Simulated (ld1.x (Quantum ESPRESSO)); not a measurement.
**An RRKJ potential for bromine, from input to tests**

Task: generate the file, and judge it by its errors in other configurations, its logarithmic derivatives, its ghosts and its cutoff.

The numbers are computed with ld1.x (Quantum ESPRESSO) 7.5 (PBE, fully relativistic, spin-unpolarised reference atom).

### 1 The atom and the settings

The settings as typed:

* element: bromine (Br, Z = 35)
* type: norm-conserving RRKJ (Kleinman–Bylander form)
* frozen core: [Ar] 3d10
* valence charge: 7
* reference configuration: 4s1 4p6
* partial waves: 4p (bound): rc 1.30 bohr; 4s (bound): rc 1.50 bohr
* local potential: the s channel
* core correction: a·sin(br)/r model core, default radius (core density twice the valence density)

The outer shells as boxes (Hund's rule for the drawing; the calculation is spin-unpolarised):

```
[Ar] core
3d [↑↓][↑↓][↑↓][↑↓][↑↓]
4s [↑ ]
4p [↑↓][↑↓][↑↓]
```

An earlier all-electron run gives the scale for the radii.

All-electron outer shells of the reference configuration (PBE, scalar-relativistic, ld1.x):

```csv
shell,level (eV),outermost node (bohr),outermost maximum (bohr)
3p,-175.07,0.21,0.48
3d,-68.27,–,0.43
4s,-20.93,0.67,1.41
4p,-8.46,0.70,1.66
```

### 2 Generating the potential

Br.in

```
 &input
   title='Br', zed=35., rel=2, dft='PBE', iswitch=3,
   config='[Ar] 3d10 4s1 4p6', rel_dist='average',
   nld=3, rlderiv=1.65, eminld=-4.0, emaxld=5.0, deld=0.02
 /
 &inputp
   pseudotype=2, tm=.false., rho0=0.005, lloc=0,
   nlcc=.true.,
   file_pseudopw='Br.UPF', file_wfcaegen='ae.wfc', file_wfcncgen='nc.wfc', file_beta='beta', file_chi='chi'
 /
2
4P  2  1   6.00   0.00  1.30  1.30  0.0
4S  1  0   1.00   0.00  1.50  1.50  0.0
 &test
   configts(1)='4s1 4p6'
 /
```

Command:

```sh
$ ld1.x < Br.in > Br.out
```

Output in Br.out (without the banner and most projector matrices):

```text
     Program LD1 v.7.5
     --------------------------- All-electron run ----------------------------

     Br
     dirac relativistic calculation

     atomic number is 35.00
     dft =PBE   lsd =0 sic =0 latt =0  beta=0.20 tr2=1.0E-14
     Exchange-correlation= PBE
                           (   1   4   3   4   0   0   0)
     mesh =1213 r(mesh) =  98.95369 a.u. xmin = -7.00 dx = 0.01250
     1 Ry =  13.60569312 eV, c = 137.03599908

     n l j   nl                  e(Ry)          e(Ha)          e(eV)
     Spin orbit split results
     1 0 0.5 1S 1( 2.00)      -978.6412      -489.3206    -13315.0917
     2 0 0.5 2S 1( 2.00)      -127.4342       -63.7171     -1733.8305
     2 1 0.5 2P 1( 2.00)      -114.7638       -57.3819     -1561.4406
     2 1 1.5 2P 1( 4.00)      -111.2724       -55.6362     -1513.9379
     3 0 0.5 3S 1( 2.00)       -17.6073        -8.8036      -239.5593
     3 1 0.5 3P 1( 2.00)       -13.2021        -6.6011      -179.6239
     3 1 1.5 3P 1( 4.00)       -12.6997        -6.3498      -172.7877
     3 2 1.5 3D 1( 4.00)        -5.0628        -2.5314       -68.8834
     3 2 2.5 3D 1( 6.00)        -4.9830        -2.4915       -67.7970
     4 0 0.5 4S 1( 1.00)        -1.5375        -0.7687       -20.9182
     4 1 0.5 4P 1( 2.00)        -0.6473        -0.3236        -8.8064
     4 1 1.5 4P 1( 4.00)        -0.6093        -0.3047        -8.2905
     Averaged results
     1 0     1S 1( 2.00)      -978.6412      -489.3206    -13315.0917
     2 0     2S 1( 2.00)      -127.4342       -63.7171     -1733.8305
     2 1     2P 1( 6.00)      -112.4362       -56.2181     -1529.7721
     3 0     3S 1( 2.00)       -17.6073        -8.8036      -239.5593
     3 1     3P 1( 6.00)       -12.8671        -6.4336      -175.0665
     3 2     3D 1(10.00)        -5.0149        -2.5075       -68.2316
     4 0     4S 1( 1.00)        -1.5375        -0.7687       -20.9182
     4 1     4P 1( 6.00)        -0.6220        -0.3110        -8.4624

     final scf error:  4.9E-15 reached in  36 iterations

     Etot =   -5212.278085 Ry,   -2606.139042 Ha,  -70916.656094 eV

     Ekin =    5344.724024 Ry,    2672.362012 Ha,   72718.674899 eV
     Encl =  -12585.951641 Ry,   -6292.975821 Ha, -171240.595691 eV
     Eh   =    2213.241541 Ry,    1106.620771 Ha,   30112.685221 eV
     Exc  =    -184.292009 Ry,     -92.146005 Ha,   -2507.420523 eV

     normalization and overlap integrals

     s(1S/1S) =  1.000000  <r> =   0.0427  <r2> =    0.0025  r(max) =   0.0279
     s(2S/2S) =  1.000000  <r> =   0.1893  <r2> =    0.0423  r(max) =   0.1584
     s(2P/2P) =  1.000000  <r> =   0.1627  <r2> =    0.0325  r(max) =   0.1249
     s(2P/2P) =  1.000000  <r> =   0.1666  <r2> =    0.0340  r(max) =   0.1280
     s(3S/3S) =  1.000000  <r> =   0.5512  <r2> =    0.3496  r(max) =   0.4817
     s(3P/3P) =  1.000000  <r> =   0.5568  <r2> =    0.3634  r(max) =   0.4758
     s(3P/3P) =  1.000000  <r> =   0.5673  <r2> =    0.3771  r(max) =   0.4817
     s(3D/3D) =  1.000000  <r> =   0.5873  <r2> =    0.4278  r(max) =   0.4305
     s(3D/3D) =  1.000000  <r> =   0.5913  <r2> =    0.4337  r(max) =   0.4305
     s(4S/4S) =  1.000000  <r> =   1.6621  <r2> =    3.1689  r(max) =   1.4115
     s(4P/4P) =  1.000000  <r> =   2.0383  <r2> =    4.8885  r(max) =   1.6399
     s(4P/4P) =  1.000000  <r> =   2.0855  <r2> =    5.1220  r(max) =   1.6606

     ------------------------ End of All-electron run ------------------------

     --------------------- Generating NC pseudopotential ---------------------

      Generating local pot.: lloc=0, matching radius rcloc =   1.5000

      Computing core charge for nlcc:

       r > 1.07 : true rho core
       r < 1.07 : rho core = a sin(br)/r    a=   8.88  b=   2.52

      Integrated core pseudo-charge :   4.88

     Fully relativistic calculation: |psi|^2

     Wfc 4P LC norm =  0.99992233 SC norm =  0.00007710 missing  0.00000056

     Wfc 4P LC norm =  0.99992552 SC norm =  0.00006119 missing  0.00001328

      Wfc   4P  rcut= 1.310  Estimated cut-off energy=       99.17 Ry
      This function has    0 nodes for 0 < r <    1.310

      Wfc   4P  rcut= 1.310  Estimated cut-off energy=       98.96 Ry
      This function has    0 nodes for 0 < r <    1.310

     ------------------- End of pseudopotential generation -------------------

     [... the all-electron block is printed once more ...]


     Computing logarithmic derivative in   1.65024
     Computing logarithmic derivative in   1.65024
     Computing the partial wave expansion
       no projector for channel:   0
     R is outside the sphere for l=    1 j= 0.50
     R is outside the sphere for l=    1 j= 1.50

     ---------------------- Testing the pseudopotential ----------------------

     Br
     dirac relativistic calculation

     atomic number is 35.00   valence charge is  7.00
     dft =PBE   lsd =0 sic =0 latt =0  beta=0.20 tr2=1.0E-14
     mesh =1213 r(mesh) =  98.95369 xmin = -7.00 dx = 0.01250

     n l  j  nl             e AE (Ry)       e PS (Ry)    De AE-PS (Ry)
     1 0 0.5 4S   1( 1.00)       -1.53746       -1.53748        0.00001
     2 1 0.5 4P   1( 2.00)       -0.64726       -0.64724       -0.00001
     2 1 1.5 4P   1( 4.00)       -0.60934       -0.60935        0.00001

     eps = 6.7E-15  iter = 16

     Etot =   -5212.278085 Ry,   -2606.139042 Ha,  -70916.656094 eV
     Etotps =   -33.301728 Ry,     -16.650864 Ha,    -453.093091 eV

     Ekin =       9.156324 Ry,       4.578162 Ha,     124.578131 eV
     Encl =     -51.281732 Ry,     -25.640866 Ha,    -697.723508 eV
     Ehrt =      22.031690 Ry,      11.015845 Ha,     299.756415 eV
     Ecxc =     -13.041361 Ry,      -6.520680 Ha,    -177.436750 eV
     (Ecc =      -7.226760 Ry,      -3.613380 Ha,     -98.325084 eV)
     Epseu=      -0.166649 Ry,      -0.083325 Ha,      -2.267379 eV

     ---------------------- End of pseudopotential test ----------------------
```

Run time: 1.7 s. Hardware: 1 thread, shared host. This counts the later configuration tests of the new file too.

### 3 Transferability test

Br.test.in

```
 &input
   title='Br', zed=35., rel=2, dft='PBE', iswitch=2,
   config='[Ar] 3d10 4s1 4p6', rel_dist='average'
 /
 &test
   file_pseudo='Br.UPF', nconf=8,
   configts(1)='4s1 4p6',
   configts(2)='4s2 4p5',
   configts(3)='4s2 4p4',
   configts(4)='4s2 4p3',
   configts(5)='4s2 4p5.3',
   configts(6)='4s2 4p4.5',
   configts(7)='4s2 4p2',
   configts(8)='4s1 4p5'
 /
```

Command:

```sh
$ ld1.x < Br.test.in > Br.test.out
```

Br.test.out, the pseudopotential blocks:

```text
     ---------------------- Testing the pseudopotential ----------------------

     Br
     dirac relativistic calculation

     atomic number is 35.00   valence charge is  7.00
     dft =PBE   lsd =0 sic =0 latt =0  beta=0.20 tr2=1.0E-14
     mesh =1213 r(mesh) =  98.95369 xmin = -7.00 dx = 0.01250

     n l  j  nl             e AE (Ry)       e PS (Ry)    De AE-PS (Ry)
     1 0 0.5 4S   1( 1.00)       -1.53746       -1.53748        0.00001
     2 1 0.5 4P   1( 2.00)       -0.64726       -0.64724       -0.00001
     2 1 1.5 4P   1( 4.00)       -0.60934       -0.60935        0.00001

     eps = 9.1E-15  iter = 22

     Etot =   -5212.278085 Ry,   -2606.139042 Ha,  -70916.656094 eV
     Etotps =   -33.301728 Ry,     -16.650864 Ha,    -453.093093 eV

     Ekin =       9.156324 Ry,       4.578162 Ha,     124.578130 eV
     Encl =     -51.281732 Ry,     -25.640866 Ha,    -697.723509 eV
     Ehrt =      22.031690 Ry,      11.015845 Ha,     299.756415 eV
     Ecxc =     -13.041361 Ry,      -6.520680 Ha,    -177.436750 eV
     (Ecc =      -7.226760 Ry,      -3.613380 Ha,     -98.325084 eV)
     Epseu=      -0.166649 Ry,      -0.083325 Ha,      -2.267379 eV

     ---------------------- End of pseudopotential test ----------------------

     ---------------------- Testing the pseudopotential ----------------------

     Br
     dirac relativistic calculation

     atomic number is 35.00   valence charge is  7.00
     dft =PBE   lsd =0 sic =0 latt =0  beta=0.20 tr2=1.0E-14
     mesh =1213 r(mesh) =  98.95369 xmin = -7.00 dx = 0.01250

     n l  j  nl             e AE (Ry)       e PS (Ry)    De AE-PS (Ry)
     1 0 0.5 4S   1( 2.00)       -1.47936       -1.47935       -0.00001
     2 1 0.5 4P   1( 1.67)       -0.60227       -0.60258        0.00031
     2 1 1.5 4P   1( 3.33)       -0.56584       -0.56609        0.00025

     eps = 7.0E-15  iter = 30

     Etot =   -5213.186600 Ry,   -2606.593300 Ha,  -70929.017079 eV
     Etotps =   -34.210117 Ry,     -17.105059 Ha,    -465.452355 eV
     dEtot_ae =      -0.908516 Ry
     dEtot_ps =      -0.908389 Ry,   Delta E=      -0.000127 Ry

     Ekin =       8.524790 Ry,       4.262395 Ha,     115.985672 eV
     Encl =     -51.827392 Ry,     -25.913696 Ha,    -705.147594 eV
     Ehrt =      22.366505 Ry,      11.183252 Ha,     304.311798 eV
     Ecxc =     -13.155318 Ry,      -6.577659 Ha,    -178.987221 eV
     (Ecc =      -7.226760 Ry,      -3.613380 Ha,     -98.325084 eV)
     Epseu=      -0.118701 Ry,      -0.059350 Ha,      -1.615009 eV

     ---------------------- End of pseudopotential test ----------------------

     ---------------------- Testing the pseudopotential ----------------------

     Br
     dirac relativistic calculation

     atomic number is 35.00   valence charge is  7.00
     dft =PBE   lsd =0 sic =0 latt =0  beta=0.20 tr2=1.0E-14
     mesh =1213 r(mesh) =  98.95369 xmin = -7.00 dx = 0.01250

     n l  j  nl             e AE (Ry)       e PS (Ry)    De AE-PS (Ry)
     1 0 0.5 4S   1( 2.00)       -2.23339       -2.23250       -0.00089
     2 1 0.5 4P   1( 1.33)       -1.31218       -1.31179       -0.00039
     2 1 1.5 4P   1( 2.67)       -1.27031       -1.26996       -0.00035

     eps = 4.4E-15  iter = 14

     Etot =   -5212.263487 Ry,   -2606.131744 Ha,  -70916.457483 eV
     Etotps =   -33.287023 Ry,     -16.643512 Ha,    -452.893022 eV
     dEtot_ae =       0.014598 Ry
     dEtot_ps =       0.014705 Ry,   Delta E=      -0.000107 Ry

     Ekin =       7.974174 Ry,       3.987087 Ha,     108.494170 eV
     Encl =     -46.120003 Ry,     -23.060002 Ha,    -627.494610 eV
     Ehrt =      17.497542 Ry,       8.748771 Ha,     238.066190 eV
     Ecxc =     -12.508898 Ry,      -6.254449 Ha,    -170.192228 eV
     (Ecc =      -7.226760 Ry,      -3.613380 Ha,     -98.325084 eV)
     Epseu=      -0.129839 Ry,      -0.064919 Ha,      -1.766544 eV

     ---------------------- End of pseudopotential test ----------------------

     ---------------------- Testing the pseudopotential ----------------------

     Br
     dirac relativistic calculation

     atomic number is 35.00   valence charge is  7.00
     dft =PBE   lsd =0 sic =0 latt =0  beta=0.20 tr2=1.0E-14
     mesh =1213 r(mesh) =  98.95369 xmin = -7.00 dx = 0.01250

     n l  j  nl             e AE (Ry)       e PS (Ry)    De AE-PS (Ry)
     1 0 0.5 4S   1( 2.00)       -3.07434       -3.07233       -0.00201
     2 1 0.5 4P   1( 1.00)       -2.10644       -2.10581       -0.00062
     2 1 1.5 4P   1( 2.00)       -2.05879       -2.05740       -0.00140

     eps = 3.1E-15  iter =  9

     Etot =   -5210.590162 Ry,   -2605.295081 Ha,  -70893.690739 eV
     Etotps =   -31.614488 Ry,     -15.807244 Ha,    -430.137028 eV
     dEtot_ae =       1.687922 Ry
     dEtot_ps =       1.687240 Ry,   Delta E=       0.000683 Ry

     Ekin =       7.108095 Ry,       3.554047 Ha,      96.710553 eV
     Encl =     -39.654328 Ry,     -19.827164 Ha,    -539.524624 eV
     Ehrt =      12.844661 Ry,       6.422331 Ha,     174.760518 eV
     Ecxc =     -11.767750 Ry,      -5.883875 Ha,    -160.108397 eV
     (Ecc =      -7.226760 Ry,      -3.613380 Ha,     -98.325084 eV)
     Epseu=      -0.145166 Ry,      -0.072583 Ha,      -1.975078 eV

     ---------------------- End of pseudopotential test ----------------------

     ---------------------- Testing the pseudopotential ----------------------

     Br
     dirac relativistic calculation

     atomic number is 35.00   valence charge is  7.00
     dft =PBE   lsd =0 sic =0 latt =0  beta=0.20 tr2=1.0E-14
     mesh =1213 r(mesh) =  98.95369 xmin = -7.00 dx = 0.01250

     n l  j  nl             e AE (Ry)       e PS (Ry)    De AE-PS (Ry)
     1 0 0.5 4S   1( 2.00)       -1.27489       -1.27505        0.00015
     2 1 0.5 4P   1( 1.77)       -0.41001       -0.41046        0.00045
     2 1 1.5 4P   1( 3.53)       -0.37514       -0.37546        0.00032

     eps = 4.7E-15  iter = 16

     Etot =   -5213.331040 Ry,   -2606.665520 Ha,  -70930.982277 eV
     Etotps =   -34.354647 Ry,     -17.177323 Ha,    -467.418782 eV
     dEtot_ae =      -1.052955 Ry
     dEtot_ps =      -1.052919 Ry,   Delta E=      -0.000036 Ry

     Ekin =       8.626805 Ry,       4.313403 Ha,     117.373664 eV
     Encl =     -53.352361 Ry,     -26.676180 Ha,    -725.895846 eV
     Ehrt =      23.811177 Ry,      11.905589 Ha,     323.967573 eV
     Ecxc =     -13.324039 Ry,      -6.662019 Ha,    -181.282783 eV
     (Ecc =      -7.226760 Ry,      -3.613380 Ha,     -98.325084 eV)
     Epseu=      -0.116230 Ry,      -0.058115 Ha,      -1.581390 eV

     ---------------------- End of pseudopotential test ----------------------

     ---------------------- Testing the pseudopotential ----------------------

     Br
     dirac relativistic calculation

     atomic number is 35.00   valence charge is  7.00
     dft =PBE   lsd =0 sic =0 latt =0  beta=0.20 tr2=1.0E-14
     mesh =1213 r(mesh) =  98.95369 xmin = -7.00 dx = 0.01250

     n l  j  nl             e AE (Ry)       e PS (Ry)    De AE-PS (Ry)
     1 0 0.5 4S   1( 2.00)       -1.84384       -1.84345       -0.00039
     2 1 0.5 4P   1( 1.50)       -0.94519       -0.94517       -0.00002
     2 1 1.5 4P   1( 3.00)       -0.90608       -0.90610        0.00002

     eps = 8.3E-15  iter = 16

     Etot =   -5212.813411 Ry,   -2606.406705 Ha,  -70923.939577 eV
     Etotps =   -33.836854 Ry,     -16.918427 Ha,    -460.373845 eV
     dEtot_ae =      -0.535326 Ry
     dEtot_ps =      -0.535125 Ry,   Delta E=      -0.000201 Ry

     Ekin =       8.289567 Ry,       4.144783 Ha,     112.785303 eV
     Encl =     -49.082491 Ry,     -24.541246 Ha,    -667.801310 eV
     Ehrt =      19.926155 Ry,       9.963078 Ha,     271.109152 eV
     Ecxc =     -12.846396 Ry,      -6.423198 Ha,    -174.784120 eV
     (Ecc =      -7.226760 Ry,      -3.613380 Ha,     -98.325084 eV)
     Epseu=      -0.123689 Ry,      -0.061844 Ha,      -1.682871 eV

     ---------------------- End of pseudopotential test ----------------------

     ---------------------- Testing the pseudopotential ----------------------

     Br
     dirac relativistic calculation

     atomic number is 35.00   valence charge is  7.00
     dft =PBE   lsd =0 sic =0 latt =0  beta=0.20 tr2=1.0E-14
     mesh =1213 r(mesh) =  98.95369 xmin = -7.00 dx = 0.01250

     n l  j  nl             e AE (Ry)       e PS (Ry)    De AE-PS (Ry)
     1 0 0.5 4S   1( 2.00)       -3.98312       -3.98065       -0.00247
     2 1 0.5 4P   1( 0.67)       -2.96757       -2.96936        0.00179
     2 1 1.5 4P   1( 1.33)       -2.91381       -2.91149       -0.00232

     eps = 4.5E-15  iter =  7

     Etot =   -5208.091952 Ry,   -2604.045976 Ha,  -70859.700856 eV
     Etotps =   -29.117499 Ry,     -14.558749 Ha,    -396.163752 eV
     dEtot_ae =       4.186133 Ry
     dEtot_ps =       4.184229 Ry,   Delta E=       0.001903 Ry

     Ekin =       5.933700 Ry,       2.966850 Ha,      80.732098 eV
     Encl =     -32.597947 Ry,     -16.298974 Ha,    -443.517666 eV
     Ehrt =       8.667220 Ry,       4.333610 Ha,     117.923529 eV
     Ecxc =     -10.961873 Ry,      -5.480937 Ha,    -149.143882 eV
     (Ecc =      -7.226760 Ry,      -3.613380 Ha,     -98.325084 eV)
     Epseu=      -0.158598 Ry,      -0.079299 Ha,      -2.157831 eV

     ---------------------- End of pseudopotential test ----------------------

     ---------------------- Testing the pseudopotential ----------------------

     Br
     dirac relativistic calculation

     atomic number is 35.00   valence charge is  7.00
     dft =PBE   lsd =0 sic =0 latt =0  beta=0.20 tr2=1.0E-14
     mesh =1213 r(mesh) =  98.95369 xmin = -7.00 dx = 0.01250

     n l  j  nl             e AE (Ry)       e PS (Ry)    De AE-PS (Ry)
     1 0 0.5 4S   1( 1.00)       -2.29344       -2.29235       -0.00110
     2 1 0.5 4P   1( 1.67)       -1.36140       -1.36081       -0.00059
     2 1 1.5 4P   1( 3.33)       -1.31827       -1.31747       -0.00079

     eps = 3.5E-15  iter = 13

     Etot =   -5211.308467 Ry,   -2605.654233 Ha,  -70903.463767 eV
     Etotps =   -32.332447 Ry,     -16.166223 Ha,    -439.905351 eV
     dEtot_ae =       0.969618 Ry
     dEtot_ps =       0.969281 Ry,   Delta E=       0.000337 Ry

     Ekin =       8.636007 Ry,       4.318003 Ha,     117.498857 eV
     Encl =     -45.572838 Ry,     -22.786419 Ha,    -620.050047 eV
     Ehrt =      17.183786 Ry,       8.591893 Ha,     233.797315 eV
     Ecxc =     -12.389539 Ry,      -6.194769 Ha,    -168.568261 eV
     (Ecc =      -7.226760 Ry,      -3.613380 Ha,     -98.325084 eV)
     Epseu=      -0.189863 Ry,      -0.094931 Ha,      -2.583215 eV

     ---------------------- End of pseudopotential test ----------------------
```

Energies count from the reference configuration 4s1 4p6; the error is all-electron less pseudo.

```csv
valence configuration,charge,ΔE all-electron (eV),error AE − PS (meV)
4s2 4p5,0,-12.361,-1.7
4s2 4p4,+1,0.199,-1.5
4s2 4p3,+2,22.965,+9.3
4s2 4p5.3,-0.3,-14.326,-0.5
4s2 4p4.5,+0.5,-7.283,-2.7
4s2 4p2,+3,56.955,+26
4s1 4p5,+1,13.192,+4.6
```

### 4 Scattering by logarithmic derivatives

Taken from the files of the generation run. The phase is arctan(r·u′/u) with u = r·R, unwrapped, with energies in Ry. A pole is an energy at which the radial function vanishes at the test radius. The pseudo phase is shifted by a multiple of π to meet the all-electron one at the reference energy. Levels narrower than the energy grid can be missing from the poles. The last column is the largest difference on the grid between −1 and +1 Ry.

```tsv
channel	radius (bohr)	reference (Ry)	poles AE	poles PS	window around the reference with phases within 0.05 rad (Ry)	largest difference near zero (rad)
s	1.65	-1.54	2.89	2.66	the whole range	0.006
p1/2	1.65	-0.65	4.76	1.41	below 0.3	0.116
p3/2	1.65	-0.61	none	none	the whole range	0.002
```

Phases (rad) along the scan:

```tsv
E (Ry)	p1/2 AE	p1/2 PS	p3/2 AE	p3/2 PS
-4.00	1.165	1.152	1.172	1.171
-3.52	1.122	1.107	1.130	1.130
-3.04	1.063	1.048	1.075	1.075
-2.56	0.983	0.967	1.000	1.000
-2.08	0.867	0.850	0.893	0.893
-1.60	0.687	0.673	0.731	0.731
-1.12	0.401	0.394	0.474	0.474
-0.64	-0.024	-0.024	0.084	0.084
-0.16	-0.492	-0.507	-0.384	-0.383
0.32	-0.848	-0.902	-0.769	-0.767
0.80	-1.074	-1.190	-1.021	-1.019
1.28	-1.218	-1.466	-1.181	-1.179
1.76	-1.315	-2.196	-1.288	-1.285
2.24	-1.385	-3.967	-1.363	-1.359
2.72	-1.437	-4.304	-1.419	-1.415
3.20	-1.478	-4.427	-1.463	-1.458
3.68	-1.512	-4.498	-1.498	-1.492
4.16	-1.540	-4.547	-1.528	-1.521
4.64	-1.565	-4.583	-1.553	-1.545
```

### 5 Plane-wave convergence, by spherical Bessel functions

This step uses the generator's waves and projectors in a separate script. Basis: spherical Bessel functions vanishing at 20 bohr, q² up to the cutoff; potential fixed at the reference.

All-electron valence levels (Ry): 4p1/2 -0.6473, 4p3/2 -0.6093, 4s -1.5375. The lowest levels of each channel (Ry) by cutoff; the last column sums, over occupied levels, occupation times the distance from the level at 400 Ry. A positive value at high cutoff is not a bound level.

```tsv
cutoff (Ry)	p1/2 #1	p3/2 #1	p3/2 #2	s #1	d #1	f #1	Σ f·Δε (mRy)
8	-0.6310	-0.5901	0.0317	-1.3278	0.0706	0.1182	319.6
12	-0.6367	-0.5926	0.0315	-1.4516	0.0705	0.1182	174.0
18	-0.6391	-0.6396	0.0288	-1.5192	0.0705	0.1182	155.5
25	-0.6428	-12.8405	-0.5884	-1.5262	0.0705	0.1182	104.1
35	-0.6436	-33.6894	-0.5974	-1.5285	0.0705	0.1182	64.4
40	-0.6438	-39.3767	-0.6001	-1.5319	0.0705	0.1182	49.6
50	-0.6455	-47.8618	-0.6058	-1.5361	0.0705	0.1182	19.4
60	-0.6467	-49.8630	-0.6083	-1.5370	0.0705	0.1182	5.9
80	-0.6472	-50.1460	-0.6093	-1.5371	0.0705	0.1182	0.8
100	-0.6473	-50.2570	-0.6093	-1.5374	0.0705	0.1182	0.4
400	-0.6473	-50.3565	-0.6094	-1.5375	0.0705	0.1182	0.0
```

The sum stays within 10 mRy from 60 Ry and within 1 mRy from 80 Ry. The sum leaves out empty levels, which can need more. Ghost test: ghost state, bound below the all-electron valence or empty levels of the same l: p3/2 at -685.1 eV.

### 6 What came out

| quantity | value |
| --- | --- |
| cutoffs for 10 and 1 mRy, occupied levels | 60 Ry and 80 Ry |
| bound ghosts | p3/2 at -685.13 eV |
| largest test error (AE − PS) | +26 meV, for 4s2 4p2 |
| largest phase difference near zero energy, channels read | 0.116 rad |

A bound ghost (p3/2) makes it unfit for use: electrons can fall into a state that the atom doesn't have. By total energies transferability is fair: the largest error is 26 meV on 57.0 eV, for 4s2 4p2. That test lies far up in energy; among those under 40 eV, nearer to bonding, the largest error is 9.3 meV. By its cutoff, 60 Ry for the looser tolerance, it is of middling hardness. The slowest occupied level is 4p: taken alone it needs 70 Ry to come within 1 mRy, against 55 Ry for 4s. Of the channels read, p1/2 scatters worst near zero energy, by up to 0.12 rad. All of this concerns the isolated atom, not yet a solid.
